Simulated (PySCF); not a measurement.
**One shape, several levels: doublet AlI+**

Aim: a comparison of 6 runs (UHF/STO-3G, UHF/3-21G, U-wB97M-V/def2-TZVPPD, U-wB97X/def2-TZVPPD, UB2PLYP/def2-TZVPPD, USCS-MP2/def2-TZVPPD) of doublet AlI+. The job is set up through a Python script.

Program for the calculation: PySCF 2.14.0.

5 further runs of the same task are left out: 2 that didn't finish, 3 set aside as unsound or not needed. Runs told in other sessions of the task aren't counted.

## Step 1: The system as given

The species is AlI+ (2 atoms), meant as a doublet with charge +1. As SMILES of the parent species, `[Al][I]`. The bond length is the one measured for the parent species. That shape belongs to the parent species and isn't relaxed for this state.

Bond lengths: Al1–I2 2.537 Å.

## Step 2: The energy at UHF/STO-3G (run 1)

run.py reads:

```python
from pyscf import gto

mol = gto.M(
    atom='''
Al   0.000000   0.000000   0.000000
I    0.000000   0.000000   2.537102
''',
    charge=1,
    verbose=3,
    max_memory=1860,
    spin=1,
    basis='sto-3g',
)

mf = mol.UHF()
mf.conv_tol = 1e-10
mf.kernel()
if not mf.converged:
    mf = mf.newton().run(mf.mo_coeff, mf.mo_occ)

energy = mf.e_tot
print('Final energy', energy)
```

Started as:

```bash
$ OMP_NUM_THREADS=1 python run.py
```

The program printed:

```text
converged SCF energy = -7089.56823846961  <S^2> = 0.78600102  2S+1 = 2.0356827
Final energy -7089.568238469611
```

It took 0.91 s on 1 thread of Arm Neoverse V1, shared host; peak memory 0.12 GiB.

## Step 3: The energy at UHF/3-21G (run 2)

calc.py reads:

```python
from pyscf import gto, scf

mol = gto.M(
    atom='Al 0.000000 0.000000 0.000000; I 0.000000 0.000000 2.537102',
    spin=1,
    basis='3-21g',
    charge=1,
    max_memory=1860,
    verbose=3,
)

mf = scf.UHF(mol)
mf.conv_tol = 1e-10
mf.kernel()
if not mf.converged:
    mf = mf.newton().run(mf.mo_coeff, mf.mo_occ)

e_tot = mf.e_tot
print('E(%s) = %.9f' % ('HF', e_tot))
```

Started as:

```bash
$ OMP_NUM_THREADS=1 python calc.py
```

The program printed:

```text
converged SCF energy = -7127.64973491147  <S^2> = 0.78104546  2S+1 = 2.0308082
E(HF) = -7127.649734911
```

It took 0.82 s on 1 thread of Arm Neoverse V1, shared host; peak memory 0.12 GiB.

## Step 4: The energy at U-wB97M-V/def2-TZVPPD (core potential) (run 3)

job.py reads:

```python
from pyscf import gto, dft

mol = gto.M(
    atom='''
Al       0.000000       0.000000       0.000000
I        0.000000       0.000000       2.537102
''',
    ecp={'I': 'def2-svp'},
    max_memory=1860,
    spin=1,
    charge=1,
    basis='def2-tzvppd',
    verbose=3,
)

mf = dft.UKS(mol, xc='wb97m-v')
mf.nlcgrids.level = 1
mf.grids.level = 5
mf.conv_tol = 1e-10
mf.kernel()
if not mf.converged:
    mf = mf.newton().run(mf.mo_coeff, mf.mo_occ)

energy = mf.e_tot
print('Final energy', energy)
```

Started as:

```bash
$ OMP_NUM_THREADS=1 python job.py
```

The program printed:

```text
converged SCF energy = -539.835905519588  <S^2> = 0.75879107  2S+1 = 2.0087718
Final energy -539.8359055195879
```

It took 74 s on 1 thread of Arm Neoverse V1, shared host; peak memory 0.6 GiB.

Runs 4 to 5 aren't shown in full; the table further down has their settings and results.

## Step 5: The energy at USCS-MP2/def2-TZVPPD (core potential) (run 6)

input.py reads:

```python
from pyscf import gto, mp

molecule = gto.M(
    atom='''
Al   0.000000   0.000000   0.000000
I    0.000000   0.000000   2.537102
''',
    basis='def2-tzvppd',
    charge=1,
    verbose=3,
    spin=1,
    max_memory=1860,
    ecp={'I': 'def2-svp'},
)

hf = molecule.UHF()
hf.conv_tol = 1e-10
hf.kernel()
if not hf.converged:
    hf = hf.newton().run(hf.mo_coeff, hf.mo_occ)

pt = mp.MP2(hf, frozen=9).run()
e_final = hf.e_tot + 1.2 * pt.e_corr_os + pt.e_corr_ss / 3
print('E = %.10f Eh' % e_final)
```

Started as:

```bash
$ OMP_NUM_THREADS=1 python input.py
```

The program printed:

```text
WARN: HOMO -0.303249980687243 >= LUMO -0.303249980687191

converged SCF energy = -538.347685181049  <S^2> = 0.7826003  2S+1 = 2.0323389
E(UMP2) = -538.867808881625  E_corr = -0.520123700575569
E(SCS-UMP2) = -538.809101130965  E_corr = -0.461415949916495
E = -538.8091011310 Eh
```

It took 6.6 s on 1 thread of Arm Neoverse V1, shared host; peak memory 0.29 GiB.

## Step 6: Overview of the runs

```
run                                   level  core potential  integration grid   energy (Eh)  HOMO energy (eV)  LUMO energy (eV)   ⟨S²⟩  wall time
  1                              UHF/STO-3G               –                 –  -7089.568238            -13.13             -4.55  0.786     0.91 s
  2                               UHF/3-21G               –                 –  -7127.649735            -15.61             -7.40  0.781     0.82 s
  3  U-wB97M-V/def2-TZVPPD (core potential)        def2-svp                 5   -539.835906            -15.41             -9.08  0.759       74 s
  4    U-wB97X/def2-TZVPPD (core potential)        def2-svp                 5   -539.899828            -15.56             -9.15  0.762       35 s
  5    UB2PLYP/def2-TZVPPD (core potential)        def2-svp                 5   -539.586654            -14.17             -9.56  0.765       23 s
  6   USCS-MP2/def2-TZVPPD (core potential)        def2-svp                 –   -538.809101            -15.64             -7.25  0.783      6.6 s
```

## Step 7: Summary of results

| quantity | value |
| --- | --- |
| run 6: total energy | -538.80910 Eh |
| run 6: HOMO energy (Hartree–Fock orbitals) (highest over α and β) | -15.64 eV |
| run 6: LUMO energy (Hartree–Fock orbitals) (lowest over α and β) | -7.25 eV |
| run 6: correlation energy (9 core orbitals frozen) | -461.4 mEh |
| run 6: ⟨S²⟩ of the reference determinant | 0.783 |

In words: Totals of different functionals can't be ranked against each other. Some runs of one species differ in core potentials or relativity; totals across that change don't compare. In run 1 the basis is minimal, so the values are rough. In runs 1, 2 relativity is left out where basis or elements ask for it. All runs together took 2.4 min, the longest 74 s.
